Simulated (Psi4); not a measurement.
# A workflow on Cl3Si (SMILES Cl[Si](Cl)Cl)

We compute a structure relaxation (doublet Cl3Si, UB97-3c/def2-mTZVP), then a single-point energy (singlet Cl3Si+, B97-3c/def2-mTZVP), then a geometry optimisation (singlet Cl3Si+, B97-3c/def2-mTZVP), then the energy (doublet Cl3Si, UB97-3c/def2-mTZVP) of Cl3Si and its partners. 

The calculation is run with Psi4 1.11.

**1. The structure to begin with**

The species is Cl3Si (4 atoms), typed as a doublet with charge 0. SMILES: `Cl[Si](Cl)Cl`. The shape was changed from the relaxed one by the stated rule. The run starts from this shape.

Bond lengths: Cl1–Si2 1.957 Å, Si2–Cl3 2.117 Å, Si2–Cl4 2.044 Å. Angles: Cl1–Si2–Cl3 105.6°, Cl1–Si2–Cl4 108.8°, Cl3–Si2–Cl4 106.3°.

**2. A geometry optimisation at UB97-3c/def2-mTZVP (density fitting) (run 1)**

Contents of job.in:

```
memory 1600 MB

molecule geom {
  0 2
  Cl    -2.65142748    -1.21061903     1.94720970
  Si     0.23742519     0.75165179     0.73285658
  Cl     3.28058534    -1.83447242     0.51352174
  Cl    -0.47096321     1.90255737    -2.88500519
  units bohr
  symmetry c1
}

set reference uks

e = optimize("b97-3c")
print_variables()
```

Launch:

```console
$ psi4 -n 1 job.in job.out
```

job.out:

```text
Psi4 1.11 release

gradient() will perform analytic gradient computation.

   => Loading Basis Set <=

    Name: DEF2-MTZVP
    Role: ORBITAL
    Keyword: BASIS

   => B973C: Empirical Dispersion <=

        s6 =       1.000000
        s8 =       1.500000
        a1 =       0.370000
        a2 =       4.100000
        s9 =       1.000000

[... 226 lines left out ...]
    Empirical Dispersion Energy =          -0.0232530627806137
[... 520 lines left out ...]
    Weights Tolerance      =       1.00E-15
[... 303 lines left out ...]
   @DF-UKS iter   9: -1669.97133201855650   -4.54747e-13   4.10187e-09 DIIS
[... 284 lines left out ...]
    VV10 Nonlocal Energy =                  0.0000000000000000
[... 470 lines left out ...]
  "SCF DIPOLE"                         =>       0.072889771685 ... 0.201137466629 1 by 3
[... 3 lines left out ...]
    Psi4 run time: 0:00:32.27

[set-up sections that repeat, and orbital energies of the middle runs, are left out above]
```

The script printed:

```text
Optimizer: Optimization complete!
```

Run time: 34 s. Hardware: 1 thread of Intel Xeon Platinum 8275CL at 3.00GHz (Skylake/Cascade Lake), shared host; peak memory 0.45 GiB.

Steps, from the record of the run:

| step | energy from the first frame kept (eV) | largest force (eV/Å) |
| --- | --- | --- |
| 0 | 0.0000 | 2.2360 |
| 1 | -0.1238 | 1.0759 |
| 2 | -0.1562 | 0.2520 |
| 3 | -0.1576 | 0.0769 |
| 4 | -0.1577 | 0.0365 |
| 5 | -0.1578 | 0.0107 |

After the run. Bond lengths: Cl1–Si2 2.066 Å, Si2–Cl3 2.066 Å, Si2–Cl4 2.066 Å. Angles: Cl1–Si2–Cl3 109.4°, Cl1–Si2–Cl4 109.3°, Cl3–Si2–Cl4 109.3°.

**3. The singlet cation: the energy at B97-3c/def2-mTZVP (density fitting) (run 2)**

Contents of input.in:

```
memory 1600 MB

molecule {
  1 1
  Cl
  Si 1 2.065619
  Cl 2 2.065816 1 109.42377
  Cl 2 2.065783 1 109.33323 3 119.69224
}

set reference rks

E = energy("b97-3c")
```

Launch:

```console
$ psi4 input.in input.out -n 1
```

input.out:

```text
Psi4 1.11 release

   => Loading Basis Set <=

    Name: DEF2-MTZVP
    Role: ORBITAL
    Keyword: BASIS

   => B973C: Empirical Dispersion <=

        s6 =       1.000000
        s8 =       1.500000
        a1 =       0.370000
        a2 =       4.100000
        s9 =       1.000000

[... 144 lines left out ...]
                           Total Energy        Delta E     RMS |[F,P]|
[... 5 lines left out ...]
   @DF-RKS iter   4: -1669.63317824142041   -2.54920e-02   3.91273e-04 ADIIS/DIIS
[... 4 lines left out ...]
   @DF-RKS iter   9: -1669.63389758568337   -2.95378e-07   5.32418e-07 DIIS
[... 37 lines left out ...]
    One-Electron Energy =               -2928.5811300071554797
[... 4 lines left out ...]
    Total Energy =                      -1669.6338975856833713
[... 13 lines left out ...]
 L = 1.  Multiply by 2.5417464519 to convert [e a0] to [Debye]
 Dipole X            :         -0.3172980           -0.3360784           -0.6533764
 Dipole Y            :          0.1836298            0.1950315            0.3786613
 Dipole Z            :          0.1294458            0.1378820            0.2673278
 Magnitude           :                                                    0.8010925

 ------------------------------------------------------------------------------------

	total time  =          4 seconds =       0.07 minutes

    Psi4 run time: 0:00:04.36
```

Run time: 5.7 s. Hardware: 1 thread of Intel Xeon Platinum 8275CL at 3.00GHz (Skylake/Cascade Lake), shared host; peak memory 0.4 GiB.

**4. The singlet cation: a structure relaxation at B97-3c/def2-mTZVP (density fitting) (run 3)**

Contents of job.dat:

```
memory 1600 MB

molecule mol {
  1 1
  Cl    -1.484560    -0.652619     1.084137
  Si     0.168159     0.345645     0.350126
  Cl     1.775351    -0.949988     0.273545
  Cl    -0.241095     1.039696    -1.552047
  symmetry c1
}

set {
  reference rks
}

e, wfn = optimize('b97-3c', return_wfn=True)
```

Launch:

```console
$ psi4 -i job.dat -o job.out -n 1
```

job.out:

```text
Psi4 1.11 release

gradient() will perform analytic gradient computation.

   => Loading Basis Set <=

    Name: DEF2-MTZVP
    Role: ORBITAL
    Keyword: BASIS

   => B973C: Empirical Dispersion <=

        s6 =       1.000000
        s8 =       1.500000
        a1 =       0.370000
        a2 =       4.100000
        s9 =       1.000000

[... 199 lines left out ...]
    Empirical Dispersion Energy =          -0.0220585262556078
[... 540 lines left out ...]
   @DF-RKS iter   3: -1669.67100518701500   -1.04513e-02   1.44273e-04 DIIS/ADIIS
[... 291 lines left out ...]
 Dipole X            :          0.0139567            0.0145512            0.0285079
[... 430 lines left out ...]
   @DF-RKS iter   7: -1669.67653448258261   -2.00089e-11   1.56364e-08 DIIS
[... 391 lines left out ...]
	  Convergence Criteria     1.00e-06 *    3.00e-04 *             o    1.20e-03 *             o
[... 7 lines left out ...]
	   Cl  -1.5099640410  -0.4686810761   1.1569828455
	   Si  -0.0000426143   0.0002440551  -0.0002403820
	   Cl   1.7697560379  -0.7681046323   0.3416670160
	   Cl  -0.2597838170   1.2365761883  -1.4984140308

    Final optimized geometry and variables:
    Molecular point group: c1
    Full point group: C1

    Geometry (in Angstrom), charge = 1, multiplicity = 1:

    CL          -1.510393309736    -0.468720249713     1.157164480857
    SI          -0.000172217339     0.000172720883    -0.000022762395
    CL           1.769790741703    -0.767714282617     0.341125200294
    CL          -0.259259649013     1.236296346514    -1.498271470034

    Psi4 run time: 0:00:26.94

[set-up sections that repeat, and orbital energies of the middle runs, are left out above]
```

The script printed:

```text
Optimizer: Optimization complete!
```

Wall time 28 s (1 thread of Intel Xeon Platinum 8275CL at 3.00GHz (Skylake/Cascade Lake), shared host); peak memory 0.47 GiB.

Step by step:

| step | energy from the first frame kept (eV) | largest force (eV/Å) |
| --- | --- | --- |
| 0 | 0.0000 | 3.8042 |
| 1 | -0.5869 | 2.5337 |
| 2 | -1.0118 | 0.9564 |
| 3 | -1.1289 | 0.4231 |
| 4 | -1.1595 | 0.0773 |
| 5 | -1.1602 | 0.0115 |
| 6 | -1.1602 | 0.0096 |

After the run. Bond lengths: Cl1–Si2 1.960 Å, Si2–Cl3 1.959 Å, Si2–Cl4 1.960 Å. Angles: Cl1–Si2–Cl3 120.0°, Cl1–Si2–Cl4 120.0°, Cl3–Si2–Cl4 120.0°.

**5. The energy at UB97-3c/def2-mTZVP (density fitting) (run 4)**

Contents of input.dat:

```
memory 1.6 GB

molecule {
  0 2
  Cl    -2.76261330    -1.02816597     2.22936849
  Si     0.09129078    -0.14208662     0.04260199
  Cl     3.43603610    -1.59318274     0.68727827
  Cl    -0.39831269     2.19384920    -2.78867829
  units au
  symmetry c1
}

set {
  reference uks
}

e_tot = energy('b97-3c')
```

Launch:

```console
$ psi4 -n 1 input.dat output.dat
```

output.dat:

```text
Psi4 1.11 release

   => Loading Basis Set <=

    Name: DEF2-MTZVP
    Role: ORBITAL
    Keyword: BASIS

   => B973C: Empirical Dispersion <=

        s6 =       1.000000
        s8 =       1.500000
        a1 =       0.370000
        a2 =       4.100000
        s9 =       1.000000

[... 146 lines left out ...]
   @DF-UKS iter SAD: -1670.17395419478885   -1.67017e+03   0.00000e+00
[... 5 lines left out ...]
   @DF-UKS iter   6: -1669.91418347374747    2.80280e-04   2.15565e-04 ADIIS/DIIS
[... 13 lines left out ...]
   @S^2 Expected:                7.500000000E-01
[... 51 lines left out ...]
    Nuclear Repulsion Energy =            328.0090421903693141
[... 5 lines left out ...]
    Total Energy =                      -1669.9146109062974119
[... 22 lines left out ...]
 L = 1.  Multiply by 2.5417464519 to convert [e a0] to [Debye]
 Dipole X            :         -0.0001195           -0.0001300           -0.0002495
 Dipole Y            :         -0.0002912            0.0001302           -0.0001610
 Dipole Z            :         -0.0002783           -0.0000171           -0.0002954
 Magnitude           :                                                    0.0004188

 ------------------------------------------------------------------------------------

	total time  =          5 seconds =       0.08 minutes

    Psi4 run time: 0:00:05.10
```

It took 6.3 s on 1 thread of Intel Xeon Platinum 8275CL at 3.00GHz (Skylake/Cascade Lake), shared host; peak memory 0.4 GiB.

**6. Results**

| quantity | value |
| --- | --- |
| run 1, UB97-3c/def2-mTZVP: total energy at the end | -1669.97134 Eh |
| run 1, UB97-3c/def2-mTZVP: dipole moment | 0.85 D |
| run 1, UB97-3c/def2-mTZVP: HOMO energy (highest over α and β) | -6.17 eV |
| run 1, UB97-3c/def2-mTZVP: LUMO energy (lowest over α and β) | -4.76 eV |
| run 1, UB97-3c/def2-mTZVP: ⟨S²⟩ | 0.753 |
| singlet cation, run 2: total energy | -1669.63390 Eh |
| singlet cation, run 2: HOMO energy | -13.80 eV |
| singlet cation, run 2: LUMO energy | -12.02 eV |
| singlet cation, run 2: HOMO–LUMO gap | 1.79 eV |
| singlet cation, run 3: total energy at the end | -1669.67653 Eh |
| singlet cation, run 3: HOMO energy | -14.10 eV |
| singlet cation, run 3: LUMO energy | -9.26 eV |
| singlet cation, run 3: HOMO–LUMO gap | 4.84 eV |
| run 4, UB97-3c/def2-mTZVP: total energy | -1669.91461 Eh |
| run 4, UB97-3c/def2-mTZVP: dipole moment | 0.00 D |
| run 4, UB97-3c/def2-mTZVP: HOMO energy (highest over α and β) | -3.57 eV |
| run 4, UB97-3c/def2-mTZVP: LUMO energy (lowest over α and β) | -3.12 eV |
| run 4, UB97-3c/def2-mTZVP: ⟨S²⟩ | 0.757 |
| adiabatic ionisation energy (to the singlet cation, no zero-point term) | 8.022 eV |

The adiabatic ionisation energy (to the singlet cation, no zero-point term) is 8.02 eV (774 kJ/mol). The optimisation (run 1, UB97-3c/def2-mTZVP) took 6 steps and changed the energy by -0.158 eV. The optimisation (singlet cation, run 3) took 7 steps and changed the energy by -1.160 eV.
